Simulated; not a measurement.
# ILi: ladder of basis sets from a Python script

Wanted for ILi: a ladder of basis sets.

All numbers are computed with an electronic-structure code through its Python package. The levels of theory stand in the script.

## 1. The system

Bond lengths: Li1–I2 2.595 Å.

Input file ili.xyz:

```xyz
2

Li    0.00000    0.00000    0.00000
I     0.00000    0.00000    2.59500
```

## 2. The code

The input, ili_basis.py:

```python
"""How the energy of ILi converges with the basis."""

import warnings

import dft as az

warnings.simplefilter("ignore", az.DeckWarning)

mol = az.Crystal.molecule_from_extxyz("ili.xyz")

base = mol.calculation().functional("hf")

energies = {}
for basis in ["def2-SVP", "def2-SVPD", "def2-TZVP", "def2-TZVPP"]:
    r = base.basis(gaussian=basis).run().report
    size = r["n_frozen"] + r["n_occupied"][0] + r["n_virtual"][0]
    energies[basis] = (r["reference_energy_ev"] / 27.211386246, r["free_energy_ev"] / 27.211386246)
    print(f"{basis:14s} {size:4d} orbitals  reference {energies[basis][0]:14.6f} Ha  total {energies[basis][1]:14.6f} Ha")

last = energies["def2-TZVPP"][1]
for basis, (_, total) in energies.items():
    print(f"{basis:14s} lies {27.211386 * (total - last):9.4f} eV above def2-TZVPP")
```

## 3. What the engine is handed

The engine receives this input (first run):

```yaml
crystal:
  periodic: [false, false, false]
  atoms:
    - { symbol: Li, position_ang: [0.0, 0.0, 0.0] }
    - { symbol: I, position_ang: [0.0, 0.0, 2.595] }
basis:
  gaussian:
    orbitals: def2-SVP
hamiltonian:
  xc: hf
```

## 4. Running it

On the command line:

```console
> python ili_basis.py
```

Log:

```text
def2-SVP         35 orbitals  reference    -304.176101 Ha  total    -304.176101 Ha
def2-SVPD        47 orbitals  reference    -304.180059 Ha  total    -304.180059 Ha
def2-TZVP        64 orbitals  reference    -304.190071 Ha  total    -304.190071 Ha
def2-TZVPP       69 orbitals  reference    -304.190826 Ha  total    -304.190826 Ha
def2-SVP       lies    0.4007 eV above def2-TZVPP
def2-SVPD      lies    0.2930 eV above def2-TZVPP
def2-TZVP      lies    0.0205 eV above def2-TZVPP
def2-TZVPP     lies    0.0000 eV above def2-TZVPP
```

Wall time 1.4 s (1 thread of Arm Neoverse V2, shared host); peak memory 0.16 GiB.

## 5. Inputs of later runs

The engine's inputs for the other runs:

Run 2, against run 1:

```diff
@@ -8 +8 @@
-    orbitals: def2-SVP
+    orbitals: def2-SVPD
```

Run 3, against run 1:

```diff
@@ -8 +8 @@
-    orbitals: def2-SVP
+    orbitals: def2-TZVP
```

Run 4, against run 1:

```diff
@@ -8 +8 @@
-    orbitals: def2-SVP
+    orbitals: def2-TZVPP
```

## 6. The engine's runs

One row for each of the 4 runs:

| run | basis | energy (eV) | SCF cycles | CPU time (s) |
| --- | --- | --- | --- | --- |
| 1 | def2-SVP | -8277.0534 | 11 | 0.22 |
| 2 | def2-SVPD | -8277.1611 | 11 | 0.37 |
| 3 | def2-TZVP | -8277.4335 | 18 | 0.2 |
| 4 | def2-TZVPP | -8277.4541 | 18 | 0.24 |

## 7. Summary of results

| quantity | value |
| --- | --- |
| runs compared | 4 |
| change of the total from set to set | -0.108, -0.272, -0.021 eV |

In words: Against def2-SVP: def2-SVPD -4.0 mHa, def2-TZVP -14.0 mHa and def2-TZVPP -14.7 mHa. The last step alone is -0.75 mHa (these two sets differ little on atoms other than hydrogen). The drop along the ladder measures the basis error, and is no property of the molecule. The geometry is a force-field or estimated start, not a minimum of this method, and the last set is no limit. Much of the fall in a total is atomic energy, which cancels in bond and reaction energies. def2 sets replace the cores of elements past krypton by effective core potentials.
